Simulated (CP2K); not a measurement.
**C2H3AlO (SMILES O=[C]1[CH2][AlH]1): GFN0-xTB**

Aim: the energy difference between two shapes of C2H3AlO at GFN0-xTB, from 2 runs. Input form: an ASE script.

The results are computed with CP2K 2026.2.

6 further runs of the same task are left out: 4 that didn't finish, 2 set aside as unsound or not needed.

**1. Starting point**

The species is C2H3AlO (7 atoms), meant as a singlet with charge 0. As SMILES, `O=[C]1[CH2][AlH]1`. Geometry: a GFN2-xTB relaxation, a rough one for these elements and not checked as a minimum.

Bond lengths: O1–C2 1.198 Å, C2–C3 1.542 Å, C2–Al4 1.975 Å, C3–Al4 2.037 Å, C3–H5 1.106 Å, C3–H6 1.094 Å, Al4–H7 1.574 Å. Some angles: O1–C2–C3 126.6°, O1–C2–Al4 145.5°, C3–C2–Al4 69.5°, C2–C3–Al4 65.3°, C2–Al4–C3 45.2°, C2–C3–H5 106.9°, C2–C3–H6 119.2°, Al4–C3–H5 91.9°, Al4–C3–H6 155.1°, C2–Al4–H7 152.5°.

**2. Energy and forces at GFN0-xTB**

File molecule.xyz:

```xyz
7

O     -0.665870    -1.771480     0.947790
C     -0.129140    -0.973970     0.233200
C      0.407930     0.411470     0.643560
Al    -0.379870     0.325720    -1.232810
H      1.438000     0.487420     0.247460
H      0.420980     0.685710     1.702060
H     -1.092030     0.835130    -2.541250
```

File calc.py:

```python
import numpy as np
from ase.io import read
from ase.calculators.cp2k import CP2K

atoms = read("molecule.xyz")
atoms.set_cell([10.5, 10.6, 12.2])
atoms.center()
inp = """
&FORCE_EVAL
  METHOD Quickstep
  &DFT
    CHARGE 0
    MULTIPLICITY 1
    &QS
      METHOD XTB
      EPS_DEFAULT 1.0E-10
      &XTB
        GFN_TYPE 0
        CHECK_ATOMIC_CHARGES F
      &END XTB
    &END QS
    &POISSON
      PERIODIC NONE
      POISSON_SOLVER ANALYTIC
    &END POISSON
    &SCF
      SCF_GUESS ATOMIC
      EPS_SCF 1.0E-07
      MAX_SCF 150
      ADDED_MOS 4
      &DIAGONALIZATION
        ALGORITHM STANDARD
      &END DIAGONALIZATION
      &MIXING
        METHOD DIRECT_P_MIXING
        ALPHA 0.4
      &END MIXING
      &SMEAR ON
        METHOD FERMI_DIRAC
        ELECTRONIC_TEMPERATURE [K] 300
      &END SMEAR
    &END SCF
    &PRINT
      &MOMENTS
        PERIODIC F
        REFERENCE COM
        MAX_MOMENT 1
      &END MOMENTS
      &MO ON
        ENERGIES T
        OCCUPATION_NUMBERS T
        NDIGITS 6
        &EACH
          QS_SCF 0
        &END EACH
        ADD_LAST NUMERIC
      &END MO
      &HIRSHFELD OFF
      &END HIRSHFELD
    &END PRINT
  &END DFT
  &SUBSYS
  &END SUBSYS
&END FORCE_EVAL
"""
calc = CP2K(command="cp2k.psmp -s", label="mol", inp=inp, basis_set=None, basis_set_file=None, potential_file=None, pseudo_potential=None, xc=None, cutoff=None, max_scf=None, charge=None, uks=False,
            force_eval_method=None, print_level="LOW", poisson_solver=None, stress_tensor=False)
atoms.calc = calc
e = atoms.get_potential_energy()
f = atoms.get_forces()
print(f"energy = {e:.6f} eV")
print("forces (eV/angstrom):")
for s, v in zip(atoms.get_chemical_symbols(), f):
    print(f"{s:2s} {v[0]:10.5f} {v[1]:10.5f} {v[2]:10.5f}")
```

Started as:

```sh
$ OMP_NUM_THREADS=1 python calc.py
```

Log:

```text
energy = -282.599080 eV
forces (eV/angstrom):
O     0.24442    0.35074    0.20925
C    -0.21176    0.39886   -0.61443
C    -0.34856   -0.18290    0.32398
Al    0.27385   -0.64880    0.15923
H    -0.14108    0.10550   -0.17761
H     0.13225   -0.18545    0.02226
H     0.05089    0.16206    0.07732
```

mol.out:

```text
CP2K| version string:                                       CP2K version 2026.2
 CP2K| Input file name                                                   mol.inp

[... 19 lines left out ...]
 *** WARNING in qs_kind_types.F:2330 :: Information provided in the input ***
[... 51 lines left out ...]
  Core Hamiltonian energy:                                    -10.40757993240932
[... 2 lines left out ...]
  Charge equilibration energy:                                 -0.06411195648439
[... 2 lines left out ...]
  Fermi energy:                                                -0.33192538000001
[... 4 lines left out ...]
 TB_DIPOLE| Ref. Point [Bohr]       9.14130245      10.24488887      12.09990924
[... 2 lines left out ...]
 TB_DIPOLE| Derivative [a.u.]       0.00000000       0.00000000       0.00000000
[... 37 lines left out ...]
 -------------------------------------------------------------------------------
```

Run time: 1.4 s. Hardware: 1 thread of Arm Neoverse N1, shared host; peak memory 0.14 GiB.

**3. The distorted shape**

File molecule.xyz:

```xyz
7

O     -0.708520    -1.678677     0.928681
C     -0.052535    -1.031525     0.321667
C      0.346836     0.373814     0.578659
Al    -0.362731     0.245997    -1.351912
H      1.529639     0.600810     0.394248
H      0.402307     0.660438     1.720295
H     -0.985831     0.825153    -2.506480
```

File job.py:

```python
import numpy as np
from ase.io import read
from ase.calculators.cp2k import CP2K

atoms = read("molecule.xyz")
atoms.set_cell([10.5, 10.5, 12.2])
atoms.center()
cp2k_input = """
&FORCE_EVAL
  METHOD Quickstep
  &DFT
    CHARGE 0
    MULTIPLICITY 1
    &QS
      METHOD XTB
      EPS_DEFAULT 1.0E-10
      &XTB
        GFN_TYPE 0
        CHECK_ATOMIC_CHARGES F
      &END XTB
    &END QS
    &POISSON
      PERIODIC NONE
      POISSON_SOLVER ANALYTIC
    &END POISSON
    &SCF
      SCF_GUESS ATOMIC
      EPS_SCF 1.0E-07
      MAX_SCF 150
      ADDED_MOS 4
      &DIAGONALIZATION
        ALGORITHM STANDARD
      &END DIAGONALIZATION
      &MIXING
        METHOD DIRECT_P_MIXING
        ALPHA 0.4
      &END MIXING
      &SMEAR ON
        METHOD FERMI_DIRAC
        ELECTRONIC_TEMPERATURE [K] 300
      &END SMEAR
    &END SCF
    &PRINT
      &MOMENTS
        PERIODIC F
        REFERENCE COM
        MAX_MOMENT 1
      &END MOMENTS
      &MO ON
        ENERGIES T
        OCCUPATION_NUMBERS T
        NDIGITS 6
        &EACH
          QS_SCF 0
        &END EACH
        ADD_LAST NUMERIC
      &END MO
      &HIRSHFELD OFF
      &END HIRSHFELD
    &END PRINT
  &END DFT
  &SUBSYS
  &END SUBSYS
&END FORCE_EVAL
"""
cp2k = CP2K(command="cp2k.psmp -s", label="job", inp=cp2k_input, basis_set=None, basis_set_file=None, potential_file=None, pseudo_potential=None, xc=None, cutoff=None, max_scf=None, charge=None, uks=False,
            force_eval_method=None, print_level="LOW", poisson_solver=None, stress_tensor=False)
atoms.calc = cp2k
print("E / eV:", round(atoms.get_potential_energy(), 6))
forces = atoms.get_forces()
print(np.array2string(forces, precision=5, suppress_small=True))
print("largest force / (eV/A): %.4f" % np.linalg.norm(forces, axis=1).max())
```

Started as:

```sh
$ OMP_NUM_THREADS=1 python job.py
```

Log:

```text
E / eV: -281.680165
[[-3.21015 -3.95863  3.48476]
 [ 2.63849  4.0318  -4.13202]
 [ 2.86669  1.87554  2.728  ]
 [ 1.59632 -2.25309  1.80994]
 [-2.12145 -0.61842 -0.56252]
 [-0.56327 -0.51571 -1.34782]
 [-1.20663  1.43851 -1.98034]]
largest force / (eV/A): 6.3475
```

job.out:

```text
CP2K| version string:                                       CP2K version 2026.2
 CP2K| Input file name                                                   job.inp

[... 19 lines left out ...]
 *** WARNING in qs_kind_types.F:2330 :: Information provided in the input ***
[... 50 lines left out ...]
  Core Hamiltonian energy:                                    -10.40135414731423
[... 2 lines left out ...]
  Charge equilibration energy:                                 -0.06649610319156
[... 2 lines left out ...]
  Fermi energy:                                                -0.31769840005183
[... 4 lines left out ...]
 TB_DIPOLE| Ref. Point [Bohr]       8.95833816      10.02542932      11.96792792
[... 2 lines left out ...]
 TB_DIPOLE| Derivative [a.u.]       0.00000000       0.00000000       0.00000000
[... 36 lines left out ...]
 -------------------------------------------------------------------------------
```

Run time: 1.4 s. Hardware: 1 thread of Arm Neoverse N1, shared host; peak memory 0.14 GiB.

**4. What came out**

At GFN0-xTB:

| quantity | value |
| --- | --- |
| first shape: total energy | -10.38533 Eh |
| first shape: dipole moment (from atomic charges alone) | 4.61 D |
| first shape: HOMO energy | -9.99 eV |
| first shape: LUMO energy | -8.14 eV |
| first shape: HOMO–LUMO gap | 1.85 eV |
| first shape: dispersion energy | -3.36 kJ/mol |
| distorted shape: total energy | -10.35156 Eh |
| distorted shape: dipole moment (from atomic charges alone) | 2.35 D |
| distorted shape: HOMO energy | -9.42 eV |
| distorted shape: LUMO energy | -7.87 eV |
| distorted shape: HOMO–LUMO gap | 1.55 eV |
| distorted shape: dispersion energy | -3.43 kJ/mol |
| energy change with the atoms displaced | 0.919 eV |

With the atoms displaced the energy rises by 0.92 eV (88.7 kJ/mol). The first shape isn't relaxed at this level, so the change isn't measured from a minimum. The dipole (first shape) comes from point charges on the atoms alone, without atomic dipoles, so it is partial. The dipole (distorted shape) comes from point charges on the atoms alone, without atomic dipoles, so it is partial.
